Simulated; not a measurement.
# Alloy of GaAs and InAs (51 of 64 Ga sites exchanged), 128 atoms, part 2 of 4

PAW. The steps go on from the part before.

### 3 PBE on the final geometry

File in.yaml:

```yaml
crystal:
  lattice:
    - [0.000000, 11.997005, 11.997005]
    - [11.997005, 0.000000, 11.997005]
    - [11.997005, 11.997005, 0.000000]
  atoms:
    - { symbol: In, position: [0.002249, 0.000315, 0.997292] }
    - { symbol: In, position: [0.498038, 0.002527, 0.999629] }
    - { symbol: In, position: [0.002482, 0.497864, 0.002240] }
    - { symbol: In, position: [0.249728, 0.252006, 0.243594] }
    - { symbol: In, position: [0.497690, 0.497318, 0.000206] }
    - { symbol: In, position: [0.752515, 0.248555, 0.251687] }
    - { symbol: In, position: [0.998328, 0.504304, 0.500216] }
    - { symbol: In, position: [0.248280, 0.752523, 0.250018] }
    - { symbol: In, position: [0.249642, 0.248271, 0.754331] }
    - { symbol: In, position: [0.500364, 0.499541, 0.500772] }
    - { symbol: In, position: [0.750739, 0.750221, 0.249322] }
    - { symbol: In, position: [0.247474, 0.750272, 0.752561] }
    - { symbol: In, position: [0.752739, 0.752697, 0.745092] }
    - { symbol: In, position: [0.000653, 0.000295, 0.253956] }
    - { symbol: In, position: [0.499559, 0.003081, 0.249609] }
    - { symbol: In, position: [0.748020, 0.249648, 0.998095] }
    - { symbol: In, position: [0.002542, 0.496944, 0.247899] }
    - { symbol: In, position: [0.250720, 0.749330, 0.000630] }
    - { symbol: In, position: [0.252468, 0.247508, 0.500455] }
    - { symbol: In, position: [0.499965, 0.500044, 0.249484] }
    - { symbol: In, position: [0.499830, 0.999940, 0.747862] }
    - { symbol: In, position: [0.754473, 0.245671, 0.500077] }
    - { symbol: In, position: [0.999900, 0.502326, 0.748007] }
    - { symbol: In, position: [0.245099, 0.752746, 0.500033] }
    - { symbol: In, position: [0.500119, 0.495314, 0.754971] }
    - { symbol: In, position: [0.004301, 0.248380, 0.001860] }
    - { symbol: In, position: [0.246432, 0.004276, 0.247963] }
    - { symbol: In, position: [0.748670, 0.998135, 0.255949] }
    - { symbol: In, position: [0.000058, 0.749915, 0.997950] }
    - { symbol: In, position: [0.997604, 0.245723, 0.502547] }
    - { symbol: In, position: [0.250271, 0.499743, 0.247446] }
    - { symbol: In, position: [0.499603, 0.752523, 0.000773] }
    - { symbol: In, position: [0.250155, 0.000360, 0.749522] }
    - { symbol: In, position: [0.502285, 0.245706, 0.500412] }
    - { symbol: In, position: [0.752943, 0.499580, 0.248194] }
    - { symbol: In, position: [0.753841, 0.000058, 0.748121] }
    - { symbol: In, position: [0.249762, 0.498032, 0.754744] }
    - { symbol: In, position: [0.502286, 0.752203, 0.500752] }
    - { symbol: In, position: [0.750200, 0.499986, 0.747994] }
    - { symbol: In, position: [0.749970, 0.001943, 0.996541] }
    - { symbol: In, position: [0.247607, 0.000120, 0.503201] }
    - { symbol: In, position: [0.499997, 0.248123, 0.249488] }
    - { symbol: In, position: [0.750196, 0.501715, 0.000528] }
    - { symbol: In, position: [0.998307, 0.750356, 0.253958] }
    - { symbol: In, position: [0.998256, 0.247567, 0.749236] }
    - { symbol: In, position: [0.247791, 0.502715, 0.500198] }
    - { symbol: In, position: [0.502544, 0.749888, 0.248100] }
    - { symbol: In, position: [0.499823, 0.250086, 0.754256] }
    - { symbol: In, position: [0.749992, 0.500280, 0.503099] }
    - { symbol: In, position: [0.997861, 0.754371, 0.747918] }
    - { symbol: In, position: [0.502703, 0.752288, 0.745646] }
    - { symbol: Ga, position: [0.996427, 0.999636, 0.499603] }
    - { symbol: Ga, position: [0.505275, 0.997849, 0.499634] }
    - { symbol: Ga, position: [0.750054, 0.247487, 0.751982] }
    - { symbol: Ga, position: [0.249661, 0.249020, 0.002541] }
    - { symbol: Ga, position: [0.997359, 0.002294, 0.746546] }
    - { symbol: Ga, position: [0.750308, 0.750132, 0.999598] }
    - { symbol: Ga, position: [0.750281, 0.754216, 0.499487] }
    - { symbol: Ga, position: [0.498292, 0.250823, 0.997639] }
    - { symbol: Ga, position: [0.995516, 0.755085, 0.499251] }
    - { symbol: Ga, position: [0.249160, 0.002239, 0.000260] }
    - { symbol: Ga, position: [0.002407, 0.247476, 0.250574] }
    - { symbol: Ga, position: [0.252256, 0.495146, 0.998971] }
    - { symbol: Ga, position: [0.752004, 0.996145, 0.499261] }
    - { symbol: As, position: [0.070647, 0.058196, 0.061975] }
    - { symbol: As, position: [0.558737, 0.072488, 0.059323] }
    - { symbol: As, position: [0.073832, 0.559254, 0.058259] }
    - { symbol: As, position: [0.055455, 0.054618, 0.567392] }
    - { symbol: As, position: [0.311371, 0.311563, 0.311621] }
    - { symbol: As, position: [0.560472, 0.562841, 0.061331] }
    - { symbol: As, position: [0.570533, 0.054776, 0.556820] }
    - { symbol: As, position: [0.823862, 0.309751, 0.308816] }
    - { symbol: As, position: [0.057963, 0.575853, 0.558867] }
    - { symbol: As, position: [0.313084, 0.814897, 0.310712] }
    - { symbol: As, position: [0.309238, 0.308762, 0.823940] }
    - { symbol: As, position: [0.561038, 0.562735, 0.565469] }
    - { symbol: As, position: [0.809411, 0.809138, 0.321411] }
    - { symbol: As, position: [0.808828, 0.310033, 0.808093] }
    - { symbol: As, position: [0.314028, 0.812189, 0.811998] }
    - { symbol: As, position: [0.808950, 0.810519, 0.821132] }
    - { symbol: As, position: [0.056478, 0.068748, 0.320128] }
    - { symbol: As, position: [0.316604, 0.313792, 0.051829] }
    - { symbol: As, position: [0.559700, 0.059411, 0.322136] }
    - { symbol: As, position: [0.813703, 0.311275, 0.061905] }
    - { symbol: As, position: [0.062303, 0.561633, 0.312042] }
    - { symbol: As, position: [0.309228, 0.822759, 0.060132] }
    - { symbol: As, position: [0.060155, 0.058295, 0.806367] }
    - { symbol: As, position: [0.312487, 0.312275, 0.564651] }
    - { symbol: As, position: [0.564070, 0.561047, 0.312377] }
    - { symbol: As, position: [0.809276, 0.810399, 0.058649] }
    - { symbol: As, position: [0.564421, 0.061980, 0.810373] }
    - { symbol: As, position: [0.807641, 0.309710, 0.573360] }
    - { symbol: As, position: [0.061618, 0.564304, 0.812788] }
    - { symbol: As, position: [0.312631, 0.811112, 0.563631] }
    - { symbol: As, position: [0.562349, 0.563690, 0.811874] }
    - { symbol: As, position: [0.815298, 0.815936, 0.553647] }
    - { symbol: As, position: [0.069345, 0.305980, 0.070451] }
    - { symbol: As, position: [0.310766, 0.063407, 0.313049] }
    - { symbol: As, position: [0.557924, 0.307416, 0.059682] }
    - { symbol: As, position: [0.810964, 0.059535, 0.321240] }
    - { symbol: As, position: [0.061185, 0.811762, 0.064503] }
    - { symbol: As, position: [0.062508, 0.313310, 0.560343] }
    - { symbol: As, position: [0.311735, 0.563583, 0.310732] }
    - { symbol: As, position: [0.571621, 0.811972, 0.058913] }
    - { symbol: As, position: [0.309292, 0.058949, 0.821587] }
    - { symbol: As, position: [0.563867, 0.309972, 0.563974] }
    - { symbol: As, position: [0.813866, 0.561263, 0.313510] }
    - { symbol: As, position: [0.818357, 0.068709, 0.805825] }
    - { symbol: As, position: [0.053552, 0.819703, 0.556123] }
    - { symbol: As, position: [0.309908, 0.559695, 0.821747] }
    - { symbol: As, position: [0.570885, 0.819155, 0.555949] }
    - { symbol: As, position: [0.811698, 0.563242, 0.811676] }
    - { symbol: As, position: [0.306230, 0.068534, 0.056957] }
    - { symbol: As, position: [0.812592, 0.060284, 0.065655] }
    - { symbol: As, position: [0.059318, 0.307207, 0.311137] }
    - { symbol: As, position: [0.308546, 0.558637, 0.058293] }
    - { symbol: As, position: [0.324892, 0.057496, 0.560076] }
    - { symbol: As, position: [0.563586, 0.311803, 0.311440] }
    - { symbol: As, position: [0.811991, 0.571297, 0.059012] }
    - { symbol: As, position: [0.816784, 0.054130, 0.557134] }
    - { symbol: As, position: [0.059383, 0.810970, 0.321780] }
    - { symbol: As, position: [0.060581, 0.312563, 0.812113] }
    - { symbol: As, position: [0.311162, 0.562944, 0.565183] }
    - { symbol: As, position: [0.562433, 0.814160, 0.311884] }
    - { symbol: As, position: [0.570095, 0.304847, 0.819121] }
    - { symbol: As, position: [0.808598, 0.575161, 0.559245] }
    - { symbol: As, position: [0.057745, 0.823696, 0.808301] }
    - { symbol: As, position: [0.564073, 0.812045, 0.812122] }
kpoints:
  mp_grid: { grid: [1, 1, 1] }
hamiltonian:
  xc: pbe
scf:
  occupations: { method: fermi_dirac, width: 0.01 }
output:
  forces: true
  eigenvalues: true
  populations: true
  eigenstates: { kpoints: [[0, 0, 0]], e_range: [-6.0, 6.0], localisation: true }
```

Started as:

```
$ dft run in.yaml --threads 32 --pin off --max-ram 171000MiB --runs-dir r --events-out ev --progress --plain --backend cuda --devices 0,
```

Output, shortened:

```text
Pseudopotentials: kind: paw
Functional definition: PBE
[...]
Crystal: 128 atoms, lattice volume = 3453.413 Å³
Basis set: ecut = 420 eV, 67337 PW (Γ), exchange–correlation on 240×240×240 points (8 copies of the dense FFT grid, shifted against one another)
Bands: 1076, of which v1, the nominal top of the filled ones, is band 896 counted from 1 (895 counted from 0)
Symmetry: 1 space group operations
[...]
  atom   5  In     0.00517393     0.02208946    -0.03875039
  atom   6  In    -0.03055327    -0.01904476     0.04742279
  atom   7  In    -0.00934072     0.03571841    -0.02345249
  atom   8  In    -0.04065012    -0.03497251     0.02001946
[...]
--- Band table (eV) ---
[... band rows left out ...]
--- Löwdin populations: 128 sites ---
  site symbol       q [e]
     0     In     12.6958
     1     In     12.6969
[... 126 atoms left out ...]
  spilling = 0.001313 (of n_electrons = 1792.000000)
```

It took 11 s on 1 × NVIDIA GB300 Max-Q with 32 threads of Arm Neoverse-V2, shared host; peak host memory 5.3 GiB.

Some levels are filled in part, so no gap can be read from this run.

The largest force by PBE is only 0.08 eV/Å (on In21), so the positions lie close to this level's own in this cell.

[end of part 2 of 4]
